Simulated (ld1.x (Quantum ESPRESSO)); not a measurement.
# Pseudopotential generation for Br: TM, PW91, part 2 of 2

Task: generate the file, and judge it by its errors in other configurations, its logarithmic derivatives, its ghosts and its cutoff.

ld1.x (Quantum ESPRESSO) 7.5; PW91, scalar-relativistic. Step numbers count through all parts.

## Step 3: Transferability test

Br.test.in

```
 &input
   title='Br', zed=35., rel=1, dft='PW91', iswitch=2,
   config='[Ar] 3d10 4s2 4p5'
 /
 &test
   file_pseudo='Br.UPF', nconf=8,
   configts(1)='3s2 3p6 3d10 4s2 4p5',
   configts(2)='3s2 3p6 3d10 4s2 4p4',
   configts(3)='3s2 3p6 3d10 4s2 4p3',
   configts(4)='3s2 3p6 3d10 4s2 4p2',
   configts(5)='3s2 3p6 3d10 4s1 4p6',
   configts(6)='3s2 3p6 3d10 4s2 4p5.3',
   configts(7)='3s2 3p6 3d10 4s2 4p1',
   configts(8)='3s2 3p6 3d10 4s1 4p5'
 /
```

Launch:

```
ld1.x < Br.test.in > Br.test.out
```

Br.test.out, the pseudopotential blocks, each with the warnings that came before it:

```text
     Warning: convergence not achieved
     ---------------------- Testing the pseudopotential ----------------------

     Br
     scalar relativistic calculation

     atomic number is 35.00   valence charge is 25.00
     dft =PW91   lsd =0 sic =0 latt =0  beta=0.20 tr2=1.0E-14
     mesh =1213 r(mesh) =  98.95369 xmin = -7.00 dx = 0.01250

     n l     nl             e AE (Ry)        e PS (Ry)    De AE-PS (Ry)
     1 0     3S   1( 2.00)      -17.49817      -17.49817        0.00000
     2 1     3P   1( 6.00)      -12.75647      -12.75694        0.00047
     3 2     3D   1(10.00)       -4.91152       -4.91159        0.00007
     2 0     4S   1( 2.00)       -1.48522       -1.80174        0.31652  !
     3 1     4P   1( 5.00)       -0.58142       -0.58868        0.00725  !

     eps = 2.6E-12  iter =201

     Etot =   -5213.912872 Ry,   -2606.956436 Ha,  -70938.898505 eV
     Etotps =  -837.996418 Ry,    -418.998209 Ha,  -11401.522102 eV

     Ekin =     504.916280 Ry,     252.458140 Ha,    6869.735963 eV
     Encl =   -2004.484873 Ry,   -1002.242436 Ha,  -27272.406047 eV
     Ehrt =     689.879024 Ry,     344.939512 Ha,    9386.282296 eV
     Ecxc =     -62.521580 Ry,     -31.260790 Ha,    -850.649429 eV
     Epseu=      34.214730 Ry,      17.107365 Ha,     465.515115 eV

     ---------------------- End of pseudopotential test ----------------------

     ---------------------- Testing the pseudopotential ----------------------

     Br
     scalar relativistic calculation

     atomic number is 35.00   valence charge is 25.00
     dft =PW91   lsd =0 sic =0 latt =0  beta=0.20 tr2=1.0E-14
     mesh =1213 r(mesh) =  98.95369 xmin = -7.00 dx = 0.01250

     n l     nl             e AE (Ry)        e PS (Ry)    De AE-PS (Ry)
     1 0     3S   1( 2.00)      -18.32333      -18.32691        0.00358
     2 1     3P   1( 6.00)      -13.58147      -13.58576        0.00429
     3 2     3D   1(10.00)       -5.73536       -5.73943        0.00407
     2 0     4S   1( 2.00)       -2.24022       -2.58135        0.34113  !
     3 1     4P   1( 4.00)       -1.28872       -1.30183        0.01311  !

     eps = 8.1E-15  iter =150

     Etot =   -5212.985995 Ry,   -2606.492997 Ha,  -70926.287699 eV
     Etotps =  -837.059238 Ry,    -418.529619 Ha,  -11388.771114 eV
     dEtot_ae =       0.926877 Ry
     dEtot_ps =       0.937180 Ry,   Delta E=      -0.010303 Ry

     Ekin =     504.217628 Ry,     252.108814 Ha,    6860.230307 eV
     Encl =   -1984.002089 Ry,    -992.001045 Ha,  -26993.723585 eV
     Ehrt =     670.009026 Ry,     335.004513 Ha,    9115.937200 eV
     Ecxc =     -61.864115 Ry,     -30.932058 Ha,    -841.704168 eV
     Epseu=      34.580313 Ry,      17.290157 Ha,     470.489131 eV

     ---------------------- End of pseudopotential test ----------------------

     ---------------------- Testing the pseudopotential ----------------------

     Br
     scalar relativistic calculation

     atomic number is 35.00   valence charge is 25.00
     dft =PW91   lsd =0 sic =0 latt =0  beta=0.20 tr2=1.0E-14
     mesh =1213 r(mesh) =  98.95369 xmin = -7.00 dx = 0.01250

     n l     nl             e AE (Ry)        e PS (Ry)    De AE-PS (Ry)
     1 0     3S   1( 2.00)      -19.27263      -19.27749        0.00487
     2 1     3P   1( 6.00)      -14.53037      -14.53617        0.00580  !
     3 2     3D   1(10.00)       -6.68203       -6.68789        0.00586  !
     2 0     4S   1( 2.00)       -3.08245       -3.45474        0.37229  !
     3 1     4P   1( 3.00)       -2.08044       -2.09921        0.01877  !

     eps = 5.4E-15  iter =132

     Etot =   -5211.307890 Ry,   -2605.653945 Ha,  -70903.455914 eV
     Etotps =  -835.364837 Ry,    -417.682418 Ha,  -11365.717612 eV
     dEtot_ae =       2.604982 Ry
     dEtot_ps =       2.631582 Ry,   Delta E=      -0.026599 Ry

     Ekin =     503.104141 Ry,     251.552070 Ha,    6845.080546 eV
     Encl =   -1960.514612 Ry,    -980.257306 Ha,  -26674.160177 eV
     Ehrt =     648.158027 Ry,     324.079014 Ha,    8818.639212 eV
     Ecxc =     -61.110868 Ry,     -30.555434 Ha,    -831.455722 eV
     Epseu=      34.998476 Ry,      17.499238 Ha,     476.178529 eV

     ---------------------- End of pseudopotential test ----------------------

     Warning: convergence not achieved
     ---------------------- Testing the pseudopotential ----------------------

     Br
     scalar relativistic calculation

     atomic number is 35.00   valence charge is 25.00
     dft =PW91   lsd =0 sic =0 latt =0  beta=0.20 tr2=1.0E-14
     mesh =1213 r(mesh) =  98.95369 xmin = -7.00 dx = 0.01250

     n l     nl             e AE (Ry)        e PS (Ry)    De AE-PS (Ry)
     1 0     3S   1( 2.00)      -20.32652      -20.32928        0.00275
     2 1     3P   1( 6.00)      -15.58359      -15.58748        0.00389
     3 2     3D   1(10.00)       -7.73181       -7.73612        0.00430
     2 0     4S   1( 2.00)       -3.99297       -4.40165        0.40868  !
     3 1     4P   1( 2.00)       -2.93930       -2.96227        0.02297  !

     eps = 1.1E-13  iter =201

     Etot =   -5208.803482 Ry,   -2604.401741 Ha,  -70869.381715 eV
     Etotps =  -832.838964 Ry,    -416.419482 Ha,  -11331.351366 eV
     dEtot_ae =       5.109390 Ry
     dEtot_ps =       5.157454 Ry,   Delta E=      -0.048064 Ry

     Ekin =     501.576189 Ry,     250.788095 Ha,    6824.291707 eV
     Encl =   -1934.517834 Ry,    -967.258917 Ha,  -26320.455996 eV
     Ehrt =     624.966395 Ry,     312.483198 Ha,    8503.100987 eV
     Ecxc =     -60.296084 Ry,     -30.148042 Ha,    -820.370013 eV
     Epseu=      35.432370 Ry,      17.716185 Ha,     482.081949 eV

     ---------------------- End of pseudopotential test ----------------------

     Warning: convergence not achieved
     ---------------------- Testing the pseudopotential ----------------------

     Br
     scalar relativistic calculation

     atomic number is 35.00   valence charge is 25.00
     dft =PW91   lsd =0 sic =0 latt =0  beta=0.20 tr2=1.0E-14
     mesh =1213 r(mesh) =  98.95369 xmin = -7.00 dx = 0.01250

     n l     nl             e AE (Ry)        e PS (Ry)    De AE-PS (Ry)
     1 0     3S   1( 2.00)      -17.61434      -17.73339        0.11905  !
     2 1     3P   1( 6.00)      -12.87201      -12.98705        0.11504  !
     3 2     3D   1(10.00)       -5.02492       -5.13700        0.11208  !
     2 0     4S   1( 1.00)       -1.54350       -1.90743        0.36393  !
     3 1     4P   1( 6.00)       -0.62539       -0.64811        0.02272  !

     eps = 2.8E-13  iter =201

     Etot =   -5213.001887 Ry,   -2606.500944 Ha,  -70926.503930 eV
     Etotps =  -836.760082 Ry,    -418.380041 Ha,  -11384.700900 eV
     dEtot_ae =       0.910984 Ry
     dEtot_ps =       1.236336 Ry,   Delta E=      -0.325351 Ry

     Ekin =     506.755821 Ry,     253.377910 Ha,    6894.764184 eV
     Encl =   -1994.858206 Ry,    -997.429103 Ha,  -27141.428579 eV
     Ehrt =     685.218784 Ry,     342.609392 Ha,    9322.876503 eV
     Ecxc =     -62.368802 Ry,     -31.184401 Ha,    -848.570781 eV
     Epseu=      28.492321 Ry,      14.246160 Ha,     387.657773 eV

     ---------------------- End of pseudopotential test ----------------------

     Warning: convergence not achieved
     ---------------------- Testing the pseudopotential ----------------------

     Br
     scalar relativistic calculation

     atomic number is 35.00   valence charge is 25.00
     dft =PW91   lsd =0 sic =0 latt =0  beta=0.20 tr2=1.0E-14
     mesh =1213 r(mesh) =  98.95369 xmin = -7.00 dx = 0.01250

     n l     nl             e AE (Ry)        e PS (Ry)    De AE-PS (Ry)
     1 0     3S   1( 2.00)      -17.27975      -17.27845       -0.00130
     2 1     3P   1( 6.00)      -12.53807      -12.53717       -0.00089
     3 2     3D   1(10.00)       -4.69327       -4.69195       -0.00132
     2 0     4S   1( 2.00)       -1.28047       -1.59124        0.31077  !
     3 1     4P   1( 5.30)       -0.38991       -0.39559        0.00568  !

     eps = 3.2E-13  iter =201

     Etot =   -5214.058268 Ry,   -2607.029134 Ha,  -70940.876719 eV
     Etotps =  -838.143778 Ry,    -419.071889 Ha,  -11403.527041 eV
     dEtot_ae =      -0.145396 Ry
     dEtot_ps =      -0.147360 Ry,   Delta E=       0.001964 Ry

     Ekin =     505.044733 Ry,     252.522366 Ha,    6871.483645 eV
     Encl =   -2009.920462 Ry,   -1004.960231 Ha,  -27346.361005 eV
     Ehrt =     695.300842 Ry,     347.650421 Ha,    9460.049883 eV
     Ecxc =     -62.693027 Ry,     -31.346513 Ha,    -852.982084 eV
     Epseu=      34.124136 Ry,      17.062068 Ha,     464.282519 eV

     ---------------------- End of pseudopotential test ----------------------

     Warning: convergence not achieved
     ---------------------- Testing the pseudopotential ----------------------

     Br
     scalar relativistic calculation

     atomic number is 35.00   valence charge is 25.00
     dft =PW91   lsd =0 sic =0 latt =0  beta=0.20 tr2=1.0E-14
     mesh =1213 r(mesh) =  98.95369 xmin = -7.00 dx = 0.01250

     n l     nl             e AE (Ry)        e PS (Ry)    De AE-PS (Ry)
     1 0     3S   1( 2.00)      -21.47273      -21.46907       -0.00366
     2 1     3P   1( 6.00)      -16.72880      -16.72645       -0.00235
     3 2     3D   1(10.00)       -8.87225       -8.87072       -0.00152
     2 0     4S   1( 2.00)       -4.95874       -5.40844        0.44969  !
     3 1     4P   1( 1.00)       -3.85295       -3.87751        0.02455  !

     eps = 1.2E-12  iter =201

     Etot =   -5205.412018 Ry,   -2602.706009 Ha,  -70823.238494 eV
     Etotps =  -829.422915 Ry,    -414.711457 Ha,  -11284.873645 eV
     dEtot_ae =       8.500854 Ry
     dEtot_ps =       8.573503 Ry,   Delta E=      -0.072650 Ry

     Ekin =     499.636196 Ry,     249.818098 Ha,    6797.896755 eV
     Encl =   -1906.336911 Ry,    -953.168455 Ha,  -25937.034999 eV
     Ehrt =     600.862095 Ry,     300.431047 Ha,    8175.145270 eV
     Ecxc =     -59.448814 Ry,     -29.724407 Ha,    -808.842315 eV
     Epseu=      35.864519 Ry,      17.932260 Ha,     487.961645 eV

     ---------------------- End of pseudopotential test ----------------------

     Warning: convergence not achieved
     ---------------------- Testing the pseudopotential ----------------------

     Br
     scalar relativistic calculation

     atomic number is 35.00   valence charge is 25.00
     dft =PW91   lsd =0 sic =0 latt =0  beta=0.20 tr2=1.0E-14
     mesh =1213 r(mesh) =  98.95369 xmin = -7.00 dx = 0.01250

     n l     nl             e AE (Ry)        e PS (Ry)    De AE-PS (Ry)
     1 0     3S   1( 2.00)      -18.44077      -18.57453        0.13376  !
     2 1     3P   1( 6.00)      -13.69824      -13.82787        0.12963  !
     3 2     3D   1(10.00)       -5.84995       -5.97669        0.12674  !
     2 0     4S   1( 1.00)       -2.30044       -2.69699        0.39655  !
     3 1     4P   1( 5.00)       -1.33706       -1.37285        0.03579  !

     eps = 2.0E-13  iter =201

     Etot =   -5212.028542 Ry,   -2606.014271 Ha,  -70913.260888 eV
     Etotps =  -835.757292 Ry,    -417.878646 Ha,  -11371.057240 eV
     dEtot_ae =       1.884330 Ry
     dEtot_ps =       2.239126 Ry,   Delta E=      -0.354796 Ry

     Ekin =     506.101900 Ry,     253.050950 Ha,    6885.867141 eV
     Encl =   -1973.884011 Ry,    -986.942006 Ha,  -26856.060117 eV
     Ehrt =     665.119433 Ry,     332.559717 Ha,    9049.410899 eV
     Ecxc =     -61.692083 Ry,     -30.846041 Ha,    -839.363549 eV
     Epseu=      28.597469 Ry,      14.298734 Ha,     389.088385 eV

     ---------------------- End of pseudopotential test ----------------------
```

Excitation and ionisation energies from 3s2 3p6 3d10 4s2 4p5, with the error of the potential. A star marks tests that logged a warning.

```tsv
valence configuration	charge	ΔE all-electron (eV)	error AE − PS (meV)
3s2 3p6 3d10 4s2 4p4	+1	12.611	-140
3s2 3p6 3d10 4s2 4p3	+2	35.443	-362
3s2 3p6 3d10 4s2 4p2 *	+3	69.517	-654
3s2 3p6 3d10 4s1 4p6 *	0	12.395	-4427
3s2 3p6 3d10 4s2 4p5.3 *	-0.3	-1.978	+27
3s2 3p6 3d10 4s2 4p1 *	+4	115.660	-988
3s2 3p6 3d10 4s1 4p5 *	+1	25.638	-4827
```

## Step 4: Logarithmic derivatives

Taken from the files of the generation run. The phase is arctan(r·u′/u) with u = r·R, unwrapped, with energies in Ry. A pole is an energy at which the radial function vanishes at the test radius. The pseudo phase is shifted by a multiple of π to meet the all-electron one at the reference energy. Levels narrower than the energy grid can be missing from the poles. The last column is the largest difference on the grid between −1 and +1 Ry.

| channel | radius (bohr) | reference (Ry) | poles AE | poles PS | window around the reference with phases within 0.05 rad (Ry) | largest difference near zero (rad) |
| --- | --- | --- | --- | --- | --- | --- |
| s | 0.95 | -17.50 | -15.23 | -15.26 | below -4.5 | 0.428 |
| p | 0.95 | -12.76 | -10.21 | -10.21 | the whole range | 0.006 |
| d | 0.95 | -4.91 | -2.29 | -2.26 | the whole range | 0.006 |

Phases (rad) along the scan:

| E (Ry) | s AE | s PS | p AE | p PS |
| --- | --- | --- | --- | --- |
| -19.00 | -0.270 | -0.280 | 1.154 | 1.153 |
| -18.04 | -1.051 | -1.052 | 1.097 | 1.096 |
| -17.08 | -1.359 | -1.359 | 1.006 | 1.005 |
| -16.12 | -1.497 | -1.498 | 0.842 | 0.840 |
| -15.16 | -1.575 | -1.577 | 0.478 | 0.475 |
| -14.20 | -1.627 | -1.630 | -0.315 | -0.318 |
| -13.24 | -1.664 | -1.669 | -1.024 | -1.024 |
| -12.28 | -1.694 | -1.700 | -1.330 | -1.331 |
| -11.32 | -1.718 | -1.726 | -1.476 | -1.476 |
| -10.36 | -1.740 | -1.750 | -1.561 | -1.561 |
| -9.40 | -1.760 | -1.773 | -1.617 | -1.617 |
| -8.44 | -1.780 | -1.796 | -1.658 | -1.659 |
| -7.48 | -1.798 | -1.820 | -1.691 | -1.692 |
| -6.52 | -1.817 | -1.845 | -1.719 | -1.720 |
| -5.56 | -1.837 | -1.874 | -1.744 | -1.745 |
| -4.60 | -1.858 | -1.907 | -1.767 | -1.769 |
| -3.64 | -1.881 | -1.947 | -1.789 | -1.791 |
| -2.68 | -1.906 | -1.998 | -1.812 | -1.814 |
| -1.72 | -1.933 | -2.067 | -1.835 | -1.838 |
| -0.76 | -1.965 | -2.167 | -1.859 | -1.863 |
| 0.20 | -2.001 | -2.328 | -1.885 | -1.891 |
| 1.16 | -2.044 | -2.617 | -1.915 | -1.921 |
| 2.12 | -2.096 | -3.142 | -1.948 | -1.956 |
| 3.08 | -2.159 | -3.782 | -1.985 | -1.997 |
| 4.04 | -2.239 | -4.204 | -2.030 | -2.046 |
| 5.00 | -2.340 | -4.433 | -2.084 | -2.105 |

## Step 5: Plane-wave convergence, by spherical Bessel functions

This step uses the generator's waves and projectors in a separate script. Basis: spherical Bessel functions vanishing at 20 bohr, q² up to the cutoff; potential fixed at the reference.

All-electron valence levels (Ry): 3s -17.4982, 4s -1.4852, 3p -12.7565, 4p -0.5814, 3d -4.9115. The lowest levels of each channel (Ry) by cutoff; the last column sums, over occupied levels, occupation times the distance from the level at 400 Ry. A positive value at high cutoff is not a bound level.

| cutoff (Ry) | s #1 | s #2 | p #1 | p #2 | d #1 | f #1 | Σ f·Δε (mRy) |
| --- | --- | --- | --- | --- | --- | --- | --- |
| 8 | -11.5665 | -0.5602 | -2.3851 | -0.0026 | 0.0729 | 0.1207 | 129341.7 |
| 15 | -15.0021 | -0.9821 | -4.8309 | -0.0697 | 0.0689 | 0.1207 | 106577.3 |
| 25 | -16.8832 | -1.3708 | -7.4721 | -0.1823 | 0.0146 | 0.1207 | 85084.5 |
| 40 | -17.3473 | -1.5991 | -10.0318 | -0.3358 | -0.2812 | 0.1207 | 64615.1 |
| 55 | -17.3561 | -1.6444 | -11.5191 | -0.4518 | -0.6601 | 0.1207 | 51214.3 |
| 90 | -17.4471 | -1.6604 | -12.6112 | -0.5652 | -1.7444 | 0.1207 | 33038.0 |
| 120 | -17.4870 | -1.6725 | -12.7368 | -0.5857 | -2.7786 | 0.1207 | 21735.6 |
| 180 | -17.4931 | -1.7312 | -12.7441 | -0.5885 | -4.3761 | 0.1207 | 5573.6 |
| 260 | -17.4977 | -1.7894 | -12.7548 | -0.5886 | -4.8775 | 0.1207 | 369.1 |
| 400 | -17.4981 | -1.8014 | -12.7566 | -0.5886 | -4.9108 | 0.1207 | 0.0 |

The sum stays within 10 mRy only somewhere over 300 Ry and within 1 mRy only somewhere over 300 Ry. The sum leaves out empty levels, which can need more. Ghost test: no level below the all-electron spectrum of its channel (s, p, d, f tested).

## Step 6: Summary of results

This closing draws on all 2 parts.

| quantity | value |
| --- | --- |
| cutoffs for 10 and 1 mRy, occupied levels | over 300 Ry and over 300 Ry |
| bound ghosts | none found |
| largest miss of a reference level | 4306 meV (4s) |
| largest test error (AE − PS) | -4827 meV, for 3s2 3p6 3d10 4s1 4p5 (one of 6 tests with a warning) |
| largest phase difference near zero energy, channels read | 0.428 rad |

Already in the reference configuration the 4s level is off by 4306 meV; it has no partial wave or projector of its own. By total energies transferability is poor: the largest error is 4827 meV on 25.6 eV, for 3s2 3p6 3d10 4s1 4p5. By its cutoff, over 300 Ry for the looser tolerance, it is very hard. No bound ghost shows below the valence levels. Of the channels read, s scatters worst near zero energy, by up to 0.43 rad.

Timing: the run behind this took 4.3 s on one thread (processor not recorded).
